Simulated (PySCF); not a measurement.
# BCl2F (SMILES FB(Cl)Cl): levels of theory compared

Aim: a comparison of 5 runs (BCCD(T)/STO-6G, CCSDT(Q)/STO-6G, CCSDTQ/STO-6G, NEVPT2(2,2)/STO-6G, QCISD(T)/STO-6G) of BCl2F. Input form: a Python script.

Program for the calculation: PySCF 2.14.0.

### 1 The system as given

BCl2F: 4 atoms, total charge 0, spin state singlet. SMILES: `FB(Cl)Cl`. Geometry: relaxed at GFN2-xTB.

Bond lengths: B1–Cl2 1.712 Å, B1–Cl3 1.712 Å, B1–F4 1.323 Å. Angles: Cl2–B1–Cl3 123.6°, Cl2–B1–F4 118.2°, Cl3–B1–F4 118.2°.

### 2 The energy at BCCD(T)/STO-6G (run 1)

start.xyz reads:

```xyz
4

B     -0.037880    -0.063210    -0.000480
Cl     1.671570    -0.146640     0.013750
Cl    -0.914230     1.407130    -0.016990
F     -0.719460    -1.197280     0.003720
```

calc.py reads:

```python
from pyscf import gto, scf, cc
from pyscf.cc.bccd import bccd_kernel_

system = gto.M(
    atom='start.xyz',
    basis='sto-6g',
    verbose=3,
    spin=0,
    max_memory=1860,
)

mf = scf.RHF(system)
mf.conv_tol = 1e-10
mf.kernel()
if not mf.converged:
    mf = mf.newton().run(mf.mo_coeff, mf.mo_occ)

mycc = cc.CCSD(mf, frozen=12).run()
mycc = bccd_kernel_(mycc, diis=True)
e_t = mycc.ccsd_t()
e_tot = mycc.e_tot + e_t
print('E = %.10f Eh' % e_tot)
```

The run is started by

```
$ OMP_NUM_THREADS=1 python calc.py
```

What it wrote:

```text
converged SCF energy = -1039.69799125919
E(CCSD) = -1039.785314146421  E_corr = -0.08732288722791545
BCCD loop starts.

[... 21 lines left out ...]
CCSD converged
[... 23 lines left out ...]
CCSD converged
[... 22 lines left out ...]
CCSD converged
[... 3 lines left out ...]
******** <class 'pyscf.cc.ccsd.CCSD'> ********
CC2 = 0
CCSD nocc = 12, nmo = 16
frozen orbitals 12
max_cycle = 50
direct = 0
conv_tol = 1e-07
conv_tol_normt = 1e-05
diis_space = 6
diis_start_cycle = 0
diis_start_energy_diff = 1e+09
Init E_corr(CCSD) = -0.0918550698280131
cycle = 1  E_corr(CCSD) = -0.0918556651652052  dE = -5.95337192e-07  norm(t1,t2) = 2.89366e-05
cycle = 2  E_corr(CCSD) = -0.0918556642916489  dE = 8.73556283e-10  norm(t1,t2) = 4.83573e-06
CCSD converged
E(CCSD) = -1039.783875479707  E_corr = -0.0918556642916489
BCC iter:    3  E:   -1039.783875479707  dE:   -1.013e-07  |t1|:    1.273e-06
CCSD(T) correction = -0.00735910039942478
E = -1039.7912345801 Eh
```

It took 1.3 s on 1 thread of Intel Xeon Platinum 8488C (Sapphire Rapids), shared host; peak memory 0.1 GiB.

### 3 The energy at CCSDT(Q)/STO-6G (run 2)

input.xyz reads:

```xyz
4
BCl2F
B     -0.037880    -0.063210    -0.000480
Cl     1.671570    -0.146640     0.013750
Cl    -0.914230     1.407130    -0.016990
F     -0.719460    -1.197280     0.003720
```

calc.py reads:

```python
from pyscf import gto, cc

mol = gto.M(
    atom='input.xyz',
    max_memory=1860,
    basis='sto-6g',
    spin=0,
    verbose=4,
)

mf = mol.RHF()
mf.conv_tol = 1e-10
mf.kernel()
if not mf.converged:
    mf = mf.newton().run(mf.mo_coeff, mf.mo_occ)

mycc = cc.CCSDT(mf, frozen=12)
mycc.kernel()
e_bracket, e_q = mycc.ccsdt_q()
etot = mycc.e_tot + e_q
print('Final energy', etot)
```

The run is started by

```
$ OMP_NUM_THREADS=1 python calc.py
```

What it wrote:

```text
PySCF version 2.14.0

[... 56 lines left out ...]
converged SCF energy = -1039.69799125919
[... 16 lines left out ...]
WARN: A large `blksize` is being used, which may cause large memory consumption
[... 12 lines left out ...]
Init t2, MP2 energy = -1039.774260501820  E_corr(MP2) -0.076269242627
[... 15 lines left out ...]
RCCSDT converged
[... 5 lines left out ...]
Final energy -1039.791772441119
```

It took 5.4 s on 1 thread of Intel Xeon Platinum 8488C (Sapphire Rapids), shared host; peak memory 0.12 GiB.

Run 3 isn't shown in full; the table further down has it.

### 4 The energy at NEVPT2(2,2)/STO-6G (run 4)

job.py reads:

```python
# BCl2F
import numpy
from pyscf import gto, scf, mp, mcscf, mrpt

molecule = gto.Mole()
molecule.atom = '''
B     -0.071583    -0.119450    -0.000907
Cl     3.158809    -0.277109     0.025984
Cl    -1.727644     2.659090    -0.032106
F     -1.359582    -2.262531     0.007030
'''
molecule.max_memory = 1860
molecule.basis = 'sto-6g'
molecule.charge = 0
molecule.unit = 'bohr'
molecule.verbose = 3
molecule.build()

hf = scf.RHF(molecule)
hf.conv_tol = 1e-10
hf.kernel()
if not hf.converged:
    hf = hf.newton().run(hf.mo_coeff, hf.mo_occ)

pt = mp.MP2(scf.addons.convert_to_uhf(hf)).run()
noons, natorbs = mcscf.addons.make_natural_orbitals(pt)
print('natural occupations', numpy.round(noons[:40], 4))
cas = mcscf.CASSCF(hf, 2, 2)
cas.fix_spin_(ss=0.0)
cas.natorb = True
cas.kernel(natorbs)
e_pt2 = mrpt.NEVPT(cas).kernel()
etot = cas.e_tot + e_pt2
print(f'total energy: {etot:.8f} hartree')
```

The run is started by

```
$ OMP_NUM_THREADS=1 python job.py
```

What it wrote:

```text
converged SCF energy = -1039.6979912719
E(UMP2) = -1039.77513543479  E_corr = -0.0771441628897733
E(SCS-UMP2) = -1039.77503403281  E_corr = -0.0770427609046839
natural occupations [2.     2.     2.     2.     2.     2.     2.     2.     2.     2.
 2.     1.9999 1.9996 1.9996 1.9995 1.9987 1.998  1.9969 1.995  1.993
 1.9889 1.9888 1.985  1.9845 0.0255 0.0178 0.015  0.0142]
CASSCF energy = -1039.71083562948
CASCI E = -1039.71083562948  E(CI) = -2.48731259832243  S^2 = 0.0000000
Sr    (-1)',   E = -0.00000000000162
Si    (+1)',   E = -0.00000000000311
Sijrs (0)  ,   E = -0.04133353011203
Sijr  (+1) ,   E = -0.00431134573167
Srsi  (-1) ,   E = -0.00072337679377
Srs   (-2) ,   E = -0.00010161220862
Sij   (+2) ,   E = -0.00101050475895
Sir   (0)' ,   E = -0.01980903474018
Nevpt2 Energy = -0.067289404349940
total energy: -1039.77812503 hartree
```

Wall time 3 s (1 thread of Intel Xeon Platinum 8488C (Sapphire Rapids), shared host); peak memory 0.12 GiB.

### 5 The energy at QCISD(T)/STO-6G (run 5)

run.py reads:

```python
from pyscf import gto, cc

system = gto.Mole()
system.atom = [
    ('B', (-0.037880, -0.063210, -0.000480)),
    ('Cl', (1.671570, -0.146640, 0.013750)),
    ('Cl', (-0.914230, 1.407130, -0.016990)),
    ('F', (-0.719460, -1.197280, 0.003720)),
]
system.verbose = 3
system.charge = 0
system.max_memory = 1860
system.basis = 'sto-6g'
system.build()

calc0 = system.RHF()
calc0.conv_tol = 1e-10
calc0.kernel()
if not calc0.converged:
    calc0 = calc0.newton().run(calc0.mo_coeff, calc0.mo_occ)

mycc = cc.QCISD(calc0, frozen=12)
mycc.kernel()
e_t = mycc.qcisd_t()
e_tot = mycc.e_tot + e_t
print(f'total energy: {e_tot:.8f} hartree')
```

The run is started by

```
$ OMP_NUM_THREADS=1 python run.py
```

What it wrote:

```text
converged SCF energy = -1039.69799125919
E(QCISD) = -1039.787474391536  E_corr = -0.08948313234346389
QCISD(T) correction = -0.0047411521728231
total energy: -1039.79221554 hartree
```

It took 1.2 s on 1 thread of Intel Xeon Platinum 8488C (Sapphire Rapids), shared host; peak memory 0.12 GiB.

### 6 Overview of the runs

```
run               level   energy (Eh)  correlation energy (mEh)  wall time
  1      BCCD(T)/STO-6G  -1039.791235                     -93.2      1.3 s
  2     CCSDT(Q)/STO-6G  -1039.791772                     -93.8      5.4 s
  3       CCSDTQ/STO-6G  -1039.791691                     -93.7       39 s
  4  NEVPT2(2,2)/STO-6G  -1039.778125                         –        3 s
  5     QCISD(T)/STO-6G  -1039.792216                     -94.2      1.2 s
```

### 7 Results

| quantity | value |
| --- | --- |
| run 5: total energy | -1039.79222 Eh |
| run 5: dipole moment (Hartree–Fock density) | 0.93 D |
| run 5: HOMO energy (Hartree–Fock orbitals) | -11.67 eV |
| run 5: LUMO energy (Hartree–Fock orbitals) | 5.67 eV |
| run 5: HOMO–LUMO gap (Hartree–Fock orbitals) | 17.34 eV |
| run 5: correlation energy (12 core orbitals frozen) | -94.2 mEh |
| run 5: (T) correction | -4.74 mEh |
| run 5: T1 diagnostic | 0.014 |

**Reading.** In runs 1, 2, 3, 4, 5 the basis is minimal, so dipoles, gaps and forces are rough. All runs together took 50 s, the longest 39 s.
